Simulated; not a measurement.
# ZrSeS (2H monolayer (Janus) type, one sheet): Wannier inputs, tried as typed

Which of these Wannier inputs for ZrSeS (2H monolayer (Janus) type, one sheet) end well? Each is run as it stands.

Program: an electronic-structure code. Level of theory: plane waves, PAW; the settings change from run to run, as each input shows. These are calculated values, not measurements.

1 further run of the same task is left out (it didn't finish).

## 1. The structure to begin with

It takes space group P3m1 (No. 156, trigonal). The conventional cell has a = 3.643 Å, b = 3.643 Å, c = 31.134 Å, α = 90.00°, β = 90.00°, γ = 120.00°. Zr (site symmetry 3m) is surrounded by 3 S at 2.58 Å and 3 Se at 2.72 Å. S (site symmetry 3m) is surrounded by 3 Zr at 2.58 Å. Se (site symmetry 3m) has 3 Zr at 2.72 Å as nearest neighbours.

Structure file:

```cif
data_structure
_symmetry_space_group_name_H-M 'P 1'
_symmetry_Int_Tables_number 1
_cell_length_a 3.6435
_cell_length_b 3.6435
_cell_length_c 31.1342
_cell_angle_alpha 90.000
_cell_angle_beta 90.000
_cell_angle_gamma 120.000
_cell_volume 357.93
loop_
_atom_site_label
_atom_site_type_symbol
_atom_site_fract_x
_atom_site_fract_y
_atom_site_fract_z
_atom_site_occupancy
Zr1 Zr 0.33333 0.66667 0.29157 1
S1 S 0.66667 0.33333 0.33970 1
Se1 Se 0.66667 0.33333 0.23595 1
```

The cell was relaxed beforehand with r2SCAN; those runs aren't shown. The cell holds one sheet and vacuum, and is periodic in the plane alone; ε, where given, is a mean over the whole height of the cell, so ε₂ and ε₁ − 1 scale inversely with that height and aren't the sheet's own values.

## 2. Input 1

input.yaml reads:

```yaml
crystal:
  lattice:
    - [3.643477457, 0.0, 0.0]
    - [-1.8217387285, 3.1553440359, 0.0]
    - [0.0, 0.0, 31.1341523584]
  atoms:
    - { symbol: Zr, position: [0.3333333333, 0.6666666667, 0.2915669928] }
    - { symbol: S, position: [0.6666666667, 0.3333333333, 0.3397011624] }
    - { symbol: Se, position: [0.6666666667, 0.3333333333, 0.2359467183] }
  periodic: [true, true, false]
kpoints:
  mp_grid: { grid: [6, 6, 1] }
  band_path:
    path:
      - [0, 0, 0]
      - [0.5, 0, 0]
      - [0.3333333333333, 0.3333333333333, 0]
      - [0, 0, 0]
    npoints: 10
hamiltonian:
  xc: pbe
scf:
  occupations: { method: fixed }
  n_extra_bands: 6
output:
  forces: false
  stress: false
  eigenvalues: true
  wannier:
    kmesh: [1, 1, 1]
    projections: [{ species: Zr, l: d, shell: 4 }]
    minimise: true
    write_hr: true
    conv_tol: 1.0e-08
    max_iter: 1000
```

Standard output, cut to the lines that bear on the results:

```text
scf.n_extra_bands = 6 over 17 filled bands (N_el = 34.0): the run solves 23 bands
[...]
Pseudopotentials: kind: paw
Pseudopotential: Zr, paw, valence charge 12, recommended cutoff 420 eV (normal), Zr.paw
Pseudopotential: S, paw, valence charge 6, recommended cutoff 420 eV (normal), S.paw
Pseudopotential: Se, paw, valence charge 16, recommended cutoff 420 eV (normal), Se.paw
Functional definition: PBE
[...]
Crystal: 3 atoms, lattice volume = 357.931 Å³
Basis set: ecut = 420 eV, 6897 PW (Γ)
Bands: 23, of which v1, the nominal top of the filled ones, is band 17 counted from 1 (16 counted from 0)
Symmetry: 6 space group operations
Space group: P3m1 (ITA 156), of the structure as read, at distance tolerance 7.1e-5 Å
k-points: 7 of 36 (time reversal used)
[...]
SCF iter   1: F=—  HF=-10558.866420 eV  |F-HF|=—  |Δ(HF+E_count)|=         —  Δρ=2.21e-3  dr2=6.49e-2  ethr=1.77e-3  ⟨swp⟩=7.0  Hψ=819  notcnv=0  defer=27
[...]
SCF iter   8: F=-10558.868532 eV  HF=-10558.868532 eV  |F-HF|=6.82e-8  |Δ(HF+E_count)|=   1.21e-6  Δρ=3.92e-6  dr2=7.43e-8  ethr=2.94e-10  ⟨swp⟩=18.7  Hψ=1161  notcnv=0
[...]
NSCF: frozen V_eff on 31 k-points, pencils in batches of 32, up to order 104
NSCF: frozen V_eff on 1 k-points
NSCF: frozen V_eff on 1 k-points
SCF converged after 8 iterations
Free energy (F): -10558.868532 eV
[...]
E sigma→0 (E₀):  -10558.868532 eV
Fermi energy:    -6.582789 eV
[...]
--- Band table (eV; the first three rows and the last of 7) ---
  k-point 0: bands = ["-55.1897", "-52.5845", "-52.5845", "-52.5515", "-52.5515", "-52.5381", "-33.1974", "-33.1393", "-33.1393", "-18.9390", "-17.8665", "-10.3061", "-8.2636", "-8.2636", "-6.8869", "-6.7884", "-6.7884", "-4.2335", "-2.8986", "-2.8986", "-2.7007", "-2.7007", "-1.9369"]
[...]
Wannier search: line search 1 of at most 1000: gauge-dependent spread (as the search counts it) 1.8305932 Å², largest recent change 1.6e-1 Å² and fall left 8.5e-5 Å² against conv_tol 1.0e-8 Å², 0 stops escaped
```

Run time: 4.9 s. Hardware: 1 × NVIDIA H100 80GB HBM3 with 2 threads of AMD EPYC 7R13 (Zen 3), shared host; peak host memory 1.3 GiB.

wannier.win names the bands that the functions span: 18-22 (counted from 1; 17 are filled).

The head of wannier.spreads.toml:

```toml
omega_i_ang2 = 10.206464302208648
omega_d_ang2 = 0.7637967510954653
omega_od_ang2 = 0.14880806926209714
omega_total_ang2 = 11.119069122566211
least_projectability = 0.35156678097203736
b_vectors_match_mmn = true
n_iter = 71
converged = true
rejected_fitted_steps = 0
```

The functions (centres in Å, on-site energies from the top of the filled bands):

| n | x | y | z | spread (Å²) | on-site (eV) | nearest atoms | distance (Å) |
| --- | --- | --- | --- | --- | --- | --- | --- |
| 1 | 0.000 | 2.104 | 8.484 | 2.246 | 3.679 | Zr1 | 0.59 |
| 2 | 0.000 | 2.104 | 8.484 | 2.246 | 3.679 | Zr1 | 0.59 |
| 3 | 0.018 | 2.093 | 9.400 | 2.209 | 3.292 | Zr1 | 0.32 |
| 4 | 0.000 | 2.124 | 9.400 | 2.209 | 3.292 | Zr1 | 0.32 |
| 5 | -0.018 | 2.093 | 9.400 | 2.209 | 3.292 | Zr1 | 0.32 |

Along the path each interpolated band stays within 1.37, 0.78, 0.78, 0.97, 0.97 eV of the nearest computed level, from the lowest band up.

Misses of an eV or more mean that the model does not follow those bands.

Diagnosis: No error, yet the numbers are spoiled by the input. The Wannier mesh is a single point. To mend it, use at least a few divisions an axis.

## 3. Input 2

input.yaml, as its differences from that of step 2:

```diff
@@ -23,3 +23,3 @@
   occupations: { method: fixed }
-  n_extra_bands: 6
+  n_extra_bands: 12
 output:
@@ -29,4 +29,10 @@
   wannier:
-    kmesh: [1, 1, 1]
-    projections: [{ species: Zr, l: d, shell: 4 }]
+    kmesh: [7, 7, 1]
+    projections:
+      - { species: S, l: s, shell: 3 }
+      - { species: S, l: p, shell: 3 }
+      - { species: Se, l: s, shell: 4 }
+      - { species: Se, l: p, shell: 4 }
+      - { species: Zr, l: s, shell: 5 }
+      - { species: Zr, l: p, shell: 5 }
     minimise: true
@@ -35 +41,6 @@
     max_iter: 1000
+    disentanglement: { window: [-32.58, 10.4], frozen_window: [-14.58, -4.1] }
+  write_density: true
+  write_potential: true
+  elf: true
+  volumetric_format: npy
```

Standard output, cut to the lines that bear on the results:

```text
Zr: the file doesn't list 5p, so it is added from the neutral free atom; the dataset's partial waves leave at most 2.5e-4 of an orbital's norm unspanned inside its sphere
scf.n_extra_bands = 12 over 17 filled bands (N_el = 34.0): the run solves 29 bands
[...]
[... 5 set-up lines as earlier in the session ...]
[...]
Crystal: 3 atoms, lattice volume = 357.931 Å³
Basis set: ecut = 420 eV, 6897 PW (Γ)
Bands: 29, of which v1, the nominal top of the filled ones, is band 17 counted from 1 (16 counted from 0)
[... 2 set-up lines as earlier in the session ...]
k-points: 7 of 36 (time reversal used)
[...]
NSCF: frozen V_eff on 11 k-points
the Wannier pass solved 11 of the 49 points of its mesh, and has the states at the others by symmetry: states obtained by the crystal's operations at points that were solved too leave a residual of 1.30e-12 eV (read by the count's bands and the next), within 8.33e-6 eV
WARN: The output density's exchange-correlation potential varies sharply where the density is thin. Do not read a vacuum level from v_tot or v_xc, or from such a field of the output density. On a cell that repeats whose density bears no net charge and no dipole along the vacuum's axis use [...]
SCF converged after 8 iterations
Free energy (F): -10558.868532 eV
[...]
E sigma→0 (E₀):  -10558.868532 eV
Fermi energy:    -6.582983 eV
[...]
--- Band table (eV; the first three rows and the last of 7) ---
[...]
  ° read free of the cell's end (the report's vacuum.weakly_bound_levels)
Wannier search: line search 1 of at most 1000: gauge-dependent spread (as the search counts it) 12.1015290 Å², largest recent change 2.0e1 Å² and fall left 1.2e0 Å² against conv_tol 1.0e-8 Å², 0 stops escaped
```

Wall time 21 s (1 × NVIDIA H100 80GB HBM3 with 2 threads of AMD EPYC 7R13 (Zen 3), shared host); peak host memory 1.4 GiB.

The windows are typed on the program's own energy scale, on which the last band filled by count tops at -6.53 eV.

The head of wannier.spreads.toml:

```toml
omega_i_ang2 = 17.282566486905353
omega_d_ang2 = 0.020567799577251702
omega_od_ang2 = 2.504248467957914
omega_total_ang2 = 19.807382754440518
least_projectability = 0.0006133956305771856
b_vectors_match_mmn = true
n_iter = 36
converged = true
rejected_fitted_steps = 0
dis_converged = true
dis_n_iter = 2995
dis_n_moved = 0
```

The functions (centres in Å, on-site energies from the top of the filled bands):

| n | x | y | z | spread (Å²) | on-site (eV) | nearest atoms | distance (Å) |
| --- | --- | --- | --- | --- | --- | --- | --- |
| 1 | 1.822 | 1.052 | 11.050 | 1.084 | -3.918 | S2 | 0.47 |
| 2 | 1.291 | 1.358 | 10.184 | 1.467 | -3.700 | S2 | 0.73 |
| 3 | 2.353 | 1.358 | 10.184 | 1.467 | -3.700 | S2 | 0.73 |
| 4 | 1.822 | 0.439 | 10.184 | 1.467 | -3.700 | S2 | 0.73 |
| 5 | 1.190 | 1.416 | 7.796 | 1.757 | -3.379 | Se3 | 0.86 |
| 6 | 1.822 | 1.052 | 6.813 | 1.342 | -3.910 | Se3 | 0.53 |
| 7 | 2.453 | 1.416 | 7.796 | 1.757 | -3.379 | Se3 | 0.86 |
| 8 | 1.822 | 0.323 | 7.796 | 1.757 | -3.379 | Se3 | 0.86 |
| 9 | -0.205 | 2.222 | 9.054 | 1.684 | 2.356 | Zr1 | 0.24 |
| 10 | 0.000 | 2.104 | 11.329 | 2.658 | 7.115 | 4 atoms | 2.23 |
| 11 | 0.205 | 2.222 | 9.054 | 1.684 | 2.356 | Zr1 | 0.24 |
| 12 | 0.000 | 1.867 | 9.054 | 1.684 | 2.356 | Zr1 | 0.24 |

Along the path each interpolated band stays within 0.36, 0.61, 0.00, 0.00, 0.00, 0.00, 0.01, 0.01, 0.00, 0.36, 0.37, 0.49 eV of the nearest computed level, from the lowest band up; bands outside the frozen window needn't match, and between the mesh's points a coarse mesh lets the others stray too.

The least projectability is 0.00: some state is hardly reached by the trial orbitals.

## 4. Input 3

input.yaml, as its differences from that of step 3:

```diff
@@ -23,3 +23,3 @@
   occupations: { method: fixed }
-  n_extra_bands: 12
+  n_extra_bands: 6
 output:
@@ -29,3 +29,3 @@
   wannier:
-    kmesh: [7, 7, 1]
+    kmesh: [4, 4, 1]
     projections:
@@ -35,4 +35,2 @@
       - { species: Se, l: p, shell: 4 }
-      - { species: Zr, l: s, shell: 5 }
-      - { species: Zr, l: p, shell: 5 }
     minimise: true
@@ -41,6 +39 @@
     max_iter: 1000
-    disentanglement: { window: [-32.58, 10.4], frozen_window: [-14.58, -4.1] }
-  write_density: true
-  write_potential: true
-  elf: true
-  volumetric_format: npy
```

Standard output:

```text
scf.n_extra_bands = 6 over 17 filled bands (N_el = 34.0): the run solves 23 bands
Engine: dft, x86_64-unknown-linux-gnu
[... 5 set-up lines as earlier in the session ...]
  parameter kappa = 0.804
  parameter beta = 0.06672455060314922
  exchange = pbe_x(kappa = kappa, mu = beta*pi^2/3)
  correlation = pbe_c(beta = beta)
Crystal: 3 atoms, lattice volume = 357.931 Å³
Basis set: ecut = 420 eV, 6897 PW (Γ)
Bands: 23, of which v1, the nominal top of the filled ones, is band 17 counted from 1 (16 counted from 0)
[... 2 set-up lines as earlier in the session ...]
k-points: 7 of 36 (time reversal used)
Non-local potential: Zr, projectors of the file, l = 0: 3, l = 1: 2, l = 2: 2, l = 3: 2
Non-local potential: S, projectors of the file, l = 0: 2, l = 1: 2, l = 2: 2
Non-local potential: Se, projectors of the file, l = 0: 2, l = 1: 2, l = 2: 3, l = 3: 1
PAW form: soft (Blöchl's): semilocal exchange-correlation on the pseudo side does not see the compensation charge
PAW one-centre angular grid: Zr, 590 points (default); XC on 64 Gauss nodes
PAW one-centre angular grid: S, 110 points (default); XC on 64 Gauss nodes
PAW one-centre angular grid: Se, 590 points (default); XC on 64 Gauss nodes
Initial density: superposition of atomic densities (neutral atoms: chi_scale 0, normalization atom), corrected by the library's trained network
Initial wavefunctions: pseudopotential atomic-orbital guess
Functional: x = pbe(κ = 0.804, μ = 0.2195149727645171), c = pbe(β = 0.06672455060314922)
SCF iter   1: F=—  HF=-10558.866420 eV  |F-HF|=—  |Δ(HF+E_count)|=         —  Δρ=2.21e-3  dr2=6.49e-2  ethr=1.77e-3  ⟨swp⟩=7.0  Hψ=819  notcnv=0  defer=27
preconditioner: auto → Resta (q_TF=auto, 1.843 Å⁻¹)  ε∞=1.9  [insulator: Δε(μ)=1.058 eV  Ē_g=8.463 eV  n_scr=18 (ndim 8)  ℏωp=7.9 eV  f_vac=0.776  ε∞_Penn≈1.9  vacuum switching on, ρ_ref=5.2e-3 e/Å³]
SCF iter   2: F=—  HF=-10558.888736 eV  |F-HF|=—  |Δ(HF+E_count)|=   2.23e-2  Δρ=2.84e-3  dr2=2.70e-1  ethr=1.91e-4  ⟨swp⟩=4.3  Hψ=358  notcnv=0  defer=27  recentre
SCF iter   3: F=—  HF=-10558.865253 eV  |F-HF|=—  |Δ(HF+E_count)|=   2.35e-2  Δρ=1.38e-3  dr2=1.30e-2  ethr=1.91e-4  ⟨swp⟩=3.4  Hψ=232  notcnv=0  defer=27
SCF iter   4: F=—  HF=-10558.867954 eV  |F-HF|=—  |Δ(HF+E_count)|=   2.70e-3  Δρ=5.58e-4  dr2=2.13e-3  ethr=3.83e-5  ⟨swp⟩=2.9  Hψ=294  notcnv=0  defer=27
SCF iter   5: F=—  HF=-10558.868505 eV  |F-HF|=—  |Δ(HF+E_count)|=   5.51e-4  Δρ=1.27e-4  dr2=1.15e-4  ethr=6.26e-6  ⟨swp⟩=3.3  Hψ=269  notcnv=0  defer=27
SCF iter   6: F=—  HF=-10558.868510 eV  |F-HF|=—  |Δ(HF+E_count)|=   5.48e-6  Δρ=4.40e-5  dr2=1.13e-5  ethr=3.38e-7  ⟨swp⟩=3.6  Hψ=332  notcnv=0  defer=27
SCF iter   7: F=—  HF=-10558.868531 eV  |F-HF|=—  |Δ(HF+E_count)|=   2.11e-5  Δρ=1.66e-5  dr2=2.44e-6  ethr=3.33e-8  ⟨swp⟩=3.7  Hψ=341  notcnv=0  defer=27
SCF iter   8: F=-10558.868532 eV  HF=-10558.868532 eV  |F-HF|=6.82e-8  |Δ(HF+E_count)|=   1.21e-6  Δρ=3.92e-6  dr2=7.43e-8  ethr=2.94e-10  ⟨swp⟩=18.7  Hψ=1161  notcnv=0
SCF 1 converged in 8 iterations: F = -10558.868532 eV  dr2 = 7.43e-8
NSCF: frozen V_eff on 31 k-points, pencils in batches of 32, up to order 104
NSCF: frozen V_eff on 7 k-points
the Wannier pass solved 7 of the 16 points of its mesh, and has the states at the others by symmetry: states obtained by the crystal's operations at points that were solved too leave a residual of 1.49e-13 eV (read by the count's bands and the next), within 1.67e-5 eV
SCF converged after 8 iterations
Free energy (F): -10558.868532 eV
Harris-Foulkes:  -10558.868532 eV  (|F-HF|=6.82e-8)
Internal energy: -10558.868532 eV  (E = F + TS)
E sigma→0 (E₀):  -10558.868532 eV
Fermi energy:    -6.582789 eV
--- Per-component energies (eV) ---
  E_band       = -1008.005997
  E_kinetic    = 558.187110
  E_local      = -60298.829469  (includes V_loc(G=0)·N_el)
  E_nonlocal   = -488.927713
  E_hartree    = 29732.057643
  E_xc         = -363.593220
  E_vxc        = -377.211649  (∫ρ·V_xc dr)
  E_paw        = -5464.904498  (= ΣΔE_a)
  E_vpaw       = 134.678574  (= ΣTr[D̂ρ^β])
  E_aug_tail   = -0.000558  (compensation charges beyond the density's cutoff)
  E_ewald      = 25767.142173
  E_smearing   = -0.000000  (= −TS)
  E_closure    = -0.000000  (closes the sum)
  Σ components = -10558.868532   (vs F -10558.868532, Δ=0.00e0)
--- Band table (eV; the first three rows and the last of 7) ---
  k-point 0: bands = ["-55.1897", "-52.5845", "-52.5845", "-52.5515", "-52.5515", "-52.5381", "-33.1974", "-33.1393", "-33.1393", "-18.9390", "-17.8665", "-10.3061", "-8.2636", "-8.2636", "-6.8869", "-6.7884", "-6.7884", "-4.2335", "-2.8986", "-2.8986", "-2.7007", "-2.7007", "-1.9369"]
  k-point 1: bands = ["-55.1849", "-52.5844", "-52.5842", "-52.5515", "-52.5514", "-52.5380", "-33.2072", "-33.1818", "-33.1540", "-18.7052", "-17.8074", "-9.9996", "-8.9161", "-8.1688", "-7.7407", "-7.0530", "-6.6205", "-4.7995", "-3.0624", "-2.8931", "-2.6863", "-2.3144", "-0.6847"]
  k-point 2: bands = ["-55.1751", "-52.5842", "-52.5836", "-52.5516", "-52.5512", "-52.5377", "-33.3388", "-33.1832", "-33.1513", "-18.2099", "-17.6723", "-10.0427", "-9.2276", "-8.8676", "-8.2985", "-7.0767", "-6.8172", "-5.5965", "-2.9529", "-2.7087", "-2.1710", "-1.4720", "0.5527"]
  k-point 6: bands = ["-55.1678", "-52.5838", "-52.5835", "-52.5518", "-52.5509", "-52.5375", "-33.3459", "-33.2970", "-33.1282", "-17.8386", "-17.5162", "-9.9379", "-9.4468", "-8.9935", "-8.9143", "-8.0231", "-7.0814", "-5.0358", "-3.6757", "-1.7305", "-1.6786", "-1.1672", "0.8350"]
Wannier search: line search 1 of at most 1000: gauge-dependent spread (as the search counts it) 3.9903669 Å², largest recent change 6.5e-1 Å² and fall left 2.1e-2 Å² against conv_tol 1.0e-8 Å², 0 stops escaped
```

Wall time 3.9 s (1 × NVIDIA H100 80GB HBM3 with 2 threads of AMD EPYC 7R13 (Zen 3), shared host); peak host memory 1.3 GiB.

wannier.win names the bands that the functions span: 10-17 (counted from 1; 17 are filled).

The head of wannier.spreads.toml:

```toml
omega_i_ang2 = 11.981403901576442
omega_d_ang2 = 0.05248421137960278
omega_od_ang2 = 1.9596353425586335
omega_total_ang2 = 13.993523455514678
least_projectability = 0.6357254935897926
b_vectors_match_mmn = true
n_iter = 33
converged = true
rejected_fitted_steps = 1
```

The functions (centres in Å, on-site energies from the top of the filled bands):

| n | x | y | z | spread (Å²) | on-site (eV) | nearest atoms | distance (Å) |
| --- | --- | --- | --- | --- | --- | --- | --- |
| 1 | 1.822 | 1.052 | 10.942 | 1.484 | -5.070 | S2 | 0.37 |
| 2 | 1.342 | 1.329 | 10.127 | 1.679 | -4.333 | S2 | 0.71 |
| 3 | 2.301 | 1.329 | 10.127 | 1.679 | -4.333 | S2 | 0.71 |
| 4 | 1.822 | 0.498 | 10.127 | 1.679 | -4.333 | S2 | 0.71 |
| 5 | 1.822 | 1.052 | 6.946 | 1.551 | -5.131 | Se3 | 0.40 |
| 6 | 2.350 | 1.357 | 7.884 | 1.974 | -3.627 | Se3 | 0.81 |
| 7 | 1.293 | 1.357 | 7.884 | 1.974 | -3.627 | Se3 | 0.81 |
| 8 | 1.822 | 0.441 | 7.884 | 1.974 | -3.627 | Se3 | 0.81 |

Along the path each interpolated band stays within 0.00, 0.00, 0.05, 0.06, 0.11, 0.07, 0.09, 0.10 eV of the nearest computed level, from the lowest band up.

## 5. Summary

```tsv
input	settings	ended	result	fault	time
1	PBE, 5 functions, 1×1×1	converged	spread 11.12 Å²	the Wannier mesh is a single point	4.9 s
2	PBE, 12 functions, 7×7×1, window -32.58 to 10.4 eV, frozen -14.58 to -4.1 eV	converged	spread 19.81 Å²		21 s
3	PBE, 8 functions, 4×4×1	converged	spread 13.99 Å²		3.9 s
```

**Reading.** 3 converged. Over the sound inputs the mean spread of a function spans 1.65 to 1.75 Å². These values shouldn't be quoted for the material: the settings weren't chosen for accuracy.
